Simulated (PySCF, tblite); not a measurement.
# C₄H₁₂FPSi₂: geometry, infrared bands and NMR shifts

Wanted: the infrared bands and NMR shifts of C₄H₁₂FPSi₂ (`FC[C@@H]1CC[Si@@H]1P[SiH3]`), by calculation.

Programs: tblite 0.8.0 and PySCF 2.14.0, with density-fitted response routines of our own. Each step states its level of theory. These are calculated values for one molecule in the gas phase, unless marked as measured. Atoms are numbered from 0 throughout.

## (1) The starting structure

20 atoms, charge 0, multiplicity 1; geometry from: force field or distance geometry start.

Bonds of the start (Å): F0–C1 1.37, C1–C2 1.52, C2–C3 1.57, C3–C4 1.58, C4–Si5 1.90, Si5–P6 2.19, P6–Si7 2.21, Si5–C2 1.87, C1–H8 1.10, C1–H9 1.09, C2–H10 1.11, C3–H11 1.09, C3–H12 1.10, C4–H13 1.09, C4–H14 1.09, Si5–H15 1.48, P6–H16 1.42, Si7–H17 1.47, Si7–H18 1.49, Si7–H19 1.48.

## (2) Geometry optimisation with GFN2-xTB

What the job is given:

```
{"job": {"kind": "relax", "xc": "GFN2-xTB", "basis": "xTB"}, "charge": 0, "multiplicity": 1}
F     -0.700400    -0.593500    -2.653800
C     -1.124500     0.479300    -1.922800
C     -1.395400    -0.014300    -0.512600
C     -1.685600     1.100200     0.554800
C     -1.083400     0.288000     1.766300
Si     0.057300    -0.576900     0.522600
P      1.947700     0.508100     0.298900
Si     2.857700    -0.872100    -1.162800
H     -0.339500     1.242500    -1.960200
H     -2.028800     0.871700    -2.377500
H     -2.187100    -0.785300    -0.525000
H     -1.178300     2.047300     0.378600
H     -2.753000     1.337500     0.694900
H     -0.595600     0.895500     2.526100
H     -1.791300    -0.391500     2.233700
H      0.180700    -2.031800     0.784200
H      2.609200     0.013200     1.452400
H      4.284600    -0.530900    -1.301400
H      2.738100    -2.268900    -0.671700
H      2.182300    -0.707400    -2.468200
```

On the command line:

```
$ OMP_NUM_THREADS=1 python probes_run.py task.json out
```

The driver reads the jobs from task.json and runs them one after another.

The log of the run:

```text
step      E/eV     max force
  0    -690.18971    1.702
  1    -690.31127    0.740
  2    -690.36658    0.591
  3    -690.39388    0.404
  4    -690.41468    0.312
  5    -690.42519    0.261
  6    -690.43253    0.192
  7    -690.43836    0.190
  8    -690.44505    0.194
  9    -690.45032    0.160
 10    -690.45352    0.108
 11    -690.45550    0.116
 12    -690.45742    0.145
 13    -690.46001    0.152
 14    -690.46326    0.154
 15    -690.46644    0.132
 16    -690.46912    0.117
 17    -690.47157    0.111
 18    -690.47388    0.131
 19    -690.47592    0.106
 20    -690.47768    0.107
 21    -690.47942    0.108
 22    -690.48151    0.132
 23    -690.48384    0.149
 24    -690.48575    0.097
 25    -690.48705    0.072
 26    -690.48820    0.081
 27    -690.48955    0.104
 28    -690.49107    0.098
 29    -690.49252    0.093
 30    -690.49381    0.081
 31    -690.49495    0.093
 32    -690.49592    0.073
 33    -690.49664    0.073
 34    -690.49716    0.069
 35    -690.49770    0.061
 36    -690.49838    0.073
 37    -690.49912    0.057
 38    -690.49975    0.055
 39    -690.50022    0.044
 40    -690.50061    0.054
 41    -690.50099    0.045
 42    -690.50132    0.038
 43    -690.50161    0.036
 44    -690.50191    0.053
 45    -690.50231    0.065
 46    -690.50280    0.052
 47    -690.50330    0.053
 48    -690.50369    0.043
 49    -690.50398    0.037
 50    -690.50420    0.035
 51    -690.50441    0.033
 52    -690.50463    0.036
 53    -690.50488    0.037
 54    -690.50515    0.042
 55    -690.50543    0.046
 56    -690.50569    0.038
 57    -690.50591    0.035
 58    -690.50613    0.039
 59    -690.50638    0.042
 60    -690.50672    0.041
 61    -690.50715    0.052
 62    -690.50765    0.059
 63    -690.50813    0.053
 64    -690.50853    0.046
 65    -690.50884    0.043
 66    -690.50912    0.041
 67    -690.50943    0.042
 68    -690.50973    0.040
 69    -690.51002    0.034
 70    -690.51023    0.037
 71    -690.51042    0.037
 72    -690.51057    0.028
 73    -690.51080    0.032
 74    -690.51091    0.035
 75    -690.51111    0.026
 76    -690.51120    0.016
 77    -690.51125    0.013
 78    -690.51128    0.013
 79    -690.51130    0.012
 80    -690.51134    0.013
 81    -690.51138    0.013
 82    -690.51142    0.016
 83    -690.51148    0.018
 84    -690.51155    0.018
 85    -690.51162    0.019
 86    -690.51170    0.024
 87    -690.51177    0.025
 88    -690.51183    0.018
 89    -690.51187    0.013
 90    -690.51190    0.012
 91    -690.51192    0.014
 92    -690.51196    0.013
 93    -690.51200    0.014
 94    -690.51203    0.012
 95    -690.51205    0.008
```

The steps of the relaxation: (not every step is listed)

```
step  energy from step 0 (eV)  largest force (eV/Å)
   0                   0.0000                1.7024
   1                  -0.1216                0.7404
   2                  -0.1769                0.5910
   3                  -0.2042                0.4038
   4                  -0.2250                0.3124
   5                  -0.2355                0.2612
   6                  -0.2428                0.1921
   7                  -0.2486                0.1901
   8                  -0.2553                0.1944
  16                  -0.2794                0.1173
  24                  -0.2960                0.0968
  32                  -0.3062                0.0731
  40                  -0.3109                0.0542
  48                  -0.3140                0.0426
  56                  -0.3160                0.0378
  64                  -0.3188                0.0462
  72                  -0.3209                0.0282
  80                  -0.3216                0.0131
  88                  -0.3221                0.0177
  90                  -0.3222                0.0119
  91                  -0.3222                0.0140
  92                  -0.3223                0.0132
  93                  -0.3223                0.0139
  94                  -0.3223                0.0121
  95                  -0.3223                0.0082
```

Close pairs (by a distance rule), those that changed most:

```
   bond  before (Å)  after (Å)  change (Å)
 C2–Si5       1.870      1.922      +0.051
 Si5–P6       2.191      2.231      +0.040
  C3–C4       1.578      1.539      -0.039
 P6–H16       1.419      1.382      -0.037
 P6–Si7       2.207      2.239      +0.032
  C2–C3       1.570      1.539      -0.031
Si7–H19       1.479      1.456      -0.023
 C4–Si5       1.896      1.917      +0.021
```

The final coordinates are the input of the step that follows.

## (3) Vibrational analysis with GFN2-xTB

What the job is given:

```
{"job": {"kind": "ir", "xc": "GFN2-xTB", "basis": "xTB"}, "charge": 0, "multiplicity": 1}
F     -0.491026    -0.346858    -2.686640
C     -0.976243     0.592955    -1.802503
C     -1.360275    -0.064157    -0.496550
C     -1.902436     0.913167     0.561244
C     -1.095072     0.468911     1.794415
Si     0.049221    -0.604790     0.692708
P      1.977572     0.411500     0.218503
Si     2.878223    -0.974393    -1.292102
H     -0.173273     1.326678    -1.659766
H     -1.831955     1.070469    -2.295942
H     -2.076563    -0.858448    -0.707804
H     -1.660895     1.940158     0.288488
H     -2.980711     0.844046     0.699950
H     -0.654655     1.294350     2.348040
H     -1.700863    -0.107776     2.489012
H      0.080816    -2.042772     1.004457
H      2.642151    -0.122297     1.306202
H      4.291327    -0.596315    -1.368475
H      2.772930    -2.374359    -0.871050
H      2.206580    -0.759389    -2.565605
```

The log of the run:

```text
mode    cm-1     km/mol
  1      24.3      0.79
  2      38.1      2.52
  3      68.1      0.72
  4      83.8      0.72
  5      92.8      0.03
  6     120.0      7.85
  7     148.6      1.47
  8     200.0      3.99
  9     334.6      1.34
 10     400.6      6.85
 11     437.3      1.19
 12     467.9     50.71
 13     489.9     40.71
 14     518.5     89.65
 15     537.5     57.78
 16     555.9      7.47
 17     573.6    175.06
 18     642.4      7.80
 19     672.6     70.76
 20     715.9    204.77
 21     736.4     92.77
 22     758.8    190.08
 23     761.6    248.08
 24     766.1    135.34
 25     781.8    162.89
 26     872.8     20.59
 27     953.6     39.52
 28     988.2      5.70
 29    1015.5     51.50
 30    1040.3     22.19
 31    1090.6      4.81
 32    1135.0     13.94
 33    1167.2      3.12
 34    1181.2      8.57
 35    1213.9      2.87
 36    1240.7      3.39
 37    1262.5      1.90
 38    1303.4      0.19
 39    1336.5     16.43
 40    1456.7      1.00
 41    1466.1      2.22
 42    1493.0      1.09
 43    2169.7    254.02
 44    2231.8    261.42
 45    2246.0    211.19
 46    2315.4     14.93
 47    2336.0    279.16
 48    2909.9     61.76
 49    2920.2     28.20
 50    2972.9     13.03
 51    2987.9     39.71
 52    3000.2     44.47
 53    3012.3     69.10
 54    3018.2     20.50
```

The strongest bands and the atoms that carry them (share of the mass-weighted mode):

```
cm⁻¹  km/mol                                  atoms
 574   175.1                     H15 45 %, Si5 11 %
 716   204.8  H14 23 %, H13 22 %, Si5 13 %, C4 13 %
 759   190.1           H19 25 %, H16 18 %, H18 14 %
 762   248.1  C4 32 %, H13 16 %, Si5 13 %, H19 11 %
2170   254.0                               H15 95 %
2232   261.4                               H18 96 %
2246   211.2                               H17 96 %
2336   279.2                     H19 70 %, H16 27 %
```

## (4) NMR shieldings: PBE0/pcSseg-1

Settings changed since step 3:

```diff
@@ -1,2 +1,2 @@
-{"job": {"kind": "ir", "xc": "GFN2-xTB", "basis": "xTB"}, "charge": 0, "multiplicity": 1}
+{"job": {"kind": "nmr", "xc": "PBE0", "basis": "pcSseg-1"}, "charge": 0, "multiplicity": 1}
 F     -0.491026    -0.346858    -2.686640
```

With the program's defaults for keys left out, this is: GIAO PBE0/pcSseg-1 NMR shielding, non-relativistic, gas phase.

The log of the run:

```text
coarse grid: 17744 points
cycle   1  E = -1178.9683663791  dE =  6.720e-01  |g| = 5.589e-01  |ddm| = 3.992e+00
cycle   2  E = -1178.9276353572  dE =  4.073e-02  |g| = 7.348e-01  |ddm| = 1.120e+00
cycle   3  E = -1179.0340819080  dE = -1.064e-01  |g| = 4.357e-02  |ddm| = 6.783e-01
cycle   4  E = -1179.0344025608  dE = -3.207e-04  |g| = 1.905e-02  |ddm| = 6.457e-02
cycle   5  E = -1179.0344860728  dE = -8.351e-05  |g| = 5.506e-03  |ddm| = 2.826e-02
cycle   6  E = -1179.0344936440  dE = -7.571e-06  |g| = 1.492e-03  |ddm| = 8.802e-03
final grid: 156680 points
cycle   7  E = -1179.0888355147  dE = -3.524e-05  |g| = 1.034e-02  |ddm| = 3.086e-02
cycle   8  E = -1179.0888093180  dE =  2.620e-05  |g| = 1.505e-02  |ddm| = 2.366e-02
cycle   9  E = -1179.0888608965  dE = -5.158e-05  |g| = 9.392e-04  |ddm| = 1.429e-02
cycle  10  E = -1179.0888610506  dE = -1.541e-07  |g| = 2.440e-04  |ddm| = 1.100e-03
cycle  11  E = -1179.0888610607  dE = -1.019e-08  |g| = 5.935e-05  |ddm| = 2.789e-04
cycle  12  E = -1179.0888610615  dE = -7.331e-10  |g| = 2.259e-05  |ddm| = 8.709e-05
converged SCF energy = -1179.0888610615

GIAO shielding tensors (ppm)
atom      isotropic    diamagn.    paramagn.     s11        s22        s33       span
  0 F      406.505     473.739     -67.234    379.017    383.389    457.109     78.092
  1 C       99.084     241.754    -142.670     58.449     80.083    158.719    100.269
  2 C      158.127     254.449     -96.322    134.801    161.825    177.754     42.953
  3 C      165.641     252.314     -86.673    146.049    167.510    183.364     37.315
  4 C      174.752     254.358     -79.605    163.499    171.030    189.729     26.230
  5 Si     346.828     880.657    -533.829    311.506    351.674    377.305     65.798
  6 P      650.141     969.858    -319.717    578.712    632.123    739.588    160.876
  7 Si     433.791     879.675    -445.884    408.860    431.819    460.693     51.833
  8 H       26.891      30.533      -3.642     25.533     27.503     27.636      2.104
  9 H       26.937      28.578      -1.641     22.510     27.581     30.721      8.210
 10 H       29.430      32.801      -3.371     25.891     28.700     33.698      7.808
 11 H       29.932      32.046      -2.114     26.519     28.726     34.552      8.033
 12 H       29.373      30.694      -1.321     24.323     27.140     36.657     12.334
 13 H       30.458      31.373      -0.915     26.756     27.833     36.784     10.029
 14 H       30.081      31.234      -1.153     26.116     27.584     36.542     10.426
 15 H       26.090      30.532      -4.442     22.368     25.012     30.890      8.522
 16 H       31.261      30.841       0.420     24.950     27.871     40.963     16.013
 17 H       27.596      28.198      -0.602     23.629     25.083     34.074     10.445
 18 H       27.519      28.716      -1.197     23.473     25.656     33.428      9.955
 19 H       27.596      29.034      -1.439     23.071     27.387     32.330      9.259
```

It took 50 s on 1 thread of Arm Neoverse V1, shared host; peak memory 0.99 GiB.

Shifts follow as δ = σ(reference) − σ, with reference shieldings (ppm) from runs at the same level and on the same kind of geometry: 1H TMS 31.72, 13C TMS 186.9, 29Si TMS 349.2, 19F CFCl3 170.9, 31P H3PO4 318.4. The references are single molecules in the gas phase, so shifts against H2O, NH3, PH3, H3PO4 or CFCl3 are not on the usual liquid scales and can be off by tens of ppm. Atoms listed in one row are averaged.

```
        atoms                                                   environment  σ (ppm)  δ (ppm)  δ scaled to CDCl3
           C1                                           sp3 CH2 bonded to F     99.1     87.8               83.8
           C2                                           sp3 CH bonded to Si    158.1     28.8               26.2
           C3                                             sp3 CH2 in a ring    165.6     21.3               18.9
           C4                                          sp3 CH2 bonded to Si    174.8     12.2               10.0
          H15  hydrogen on a silicon bonded to 2 C, P, in a 4-membered ring    26.09     5.63                  –
           H8                            hydrogen on an sp3 CH2 bonded to F    26.89     4.83               4.66
           H9                            hydrogen on an sp3 CH2 bonded to F    26.94     4.78               4.61
H17, H18, H19                             hydrogen on a silicon bonded to P    27.57     4.15                  –
          H12                              hydrogen on an sp3 CH2 in a ring    29.37     2.34               2.31
          H10                            hydrogen on an sp3 CH bonded to Si    29.43     2.29               2.26
          H11                              hydrogen on an sp3 CH2 in a ring    29.93     1.78               1.79
          H14                           hydrogen on an sp3 CH2 bonded to Si    30.08     1.64               1.65
          H13                           hydrogen on an sp3 CH2 bonded to Si    30.46     1.26               1.29
          H16                       hydrogen on a phosphorus bonded to 2 Si    31.26     0.46                  –
           F0                                     fluorine on an sp3 carbon    406.5   -235.6                  –
          Si5             silicon bonded to 2 C, P, H, in a 4-membered ring    346.8      2.3                  –
          Si7                                      silicon bonded to P, 3 H    433.8    -84.6                  –
           P6                                  phosphorus bonded to 2 Si, H    650.1   -331.8                  –
```

The scaled column applies a straight-line fit of computed shieldings to shifts measured in CDCl3, and one for carbons that bear F (root-mean-square error 0.16 ppm for H, 1.9 ppm for C).

Charges from the same density, by scheme (e):

```
atoms  Mulliken    IAO  Hirshfeld  ESP fit
   F0     -0.34  -0.34      -0.12    -0.24
   C1      0.24   0.05       0.02     0.05
   C2     -0.59  -0.39      -0.12    -0.11
   C3     -0.17  -0.25      -0.07    -0.03
   C4     -0.49  -0.53      -0.16    -0.34
  Si5      0.62   0.69       0.31     0.40
   P6     -0.40  -0.23      -0.06    -0.41
  Si7      0.33   0.43       0.26     0.34
```

Mayer bond orders: F0–C1 0.87, C1–C2 1.03, C2–C3 0.96, C3–C4 1.01, C4–Si5 0.93, Si5–P6 1.04, P6–Si7 0.92, Si5–C2 0.87.

Ring of atoms C2, C3, C4, Si5: NICS(0) 1.0, NICS(1) -0.4, NICS(1)zz 5.5 ppm (means of both faces).

## (5) What came out

```
                                                              quantity                                                           value
                             strongest single infrared mode (GFN2-xTB)                                           2336 cm⁻¹, 279 km/mol
                                          zero-point energy (GFN2-xTB)                                                   90.4 kcal/mol
                                13C shifts against TMS (PBE0/pcSseg-1)                                      87.8, 28.8, 21.3, 12.2 ppm
1H shifts against TMS (PBE0/pcSseg-1, means over atoms taken as alike)  5.63, 4.83, 4.78, 4.15, 2.34, 2.29, 1.78, 1.64, 1.26, 0.46 ppm
                              19F shifts against CFCl3 (PBE0/pcSseg-1)                                                      -235.6 ppm
                               29Si shifts against TMS (PBE0/pcSseg-1)                                                  2.3, -84.6 ppm
                              31P shifts against H3PO4 (PBE0/pcSseg-1)                                                      -331.8 ppm
```

**Reading.** Relaxing lowered the energy by 0.322 eV in 95 steps; the close pair that moved most is C2–Si5, from 1.870 to 1.922 Å. No mode is imaginary among the 54: a minimum at this level. The strongest single mode, at 2336 cm⁻¹, moves mainly H19. GFN2-xTB is a fitted tight-binding method: band positions and strengths are rough. Its intensities can rank the bands wrongly. The most deshielded carbon is C1 (sp3 CH2 bonded to F), at 87.8 ppm: pulled downfield by the heteroatom. At PBE0/pcSseg-1: The largest span, 161 ppm, is at P6, where the paramagnetic term is -320 ppm.
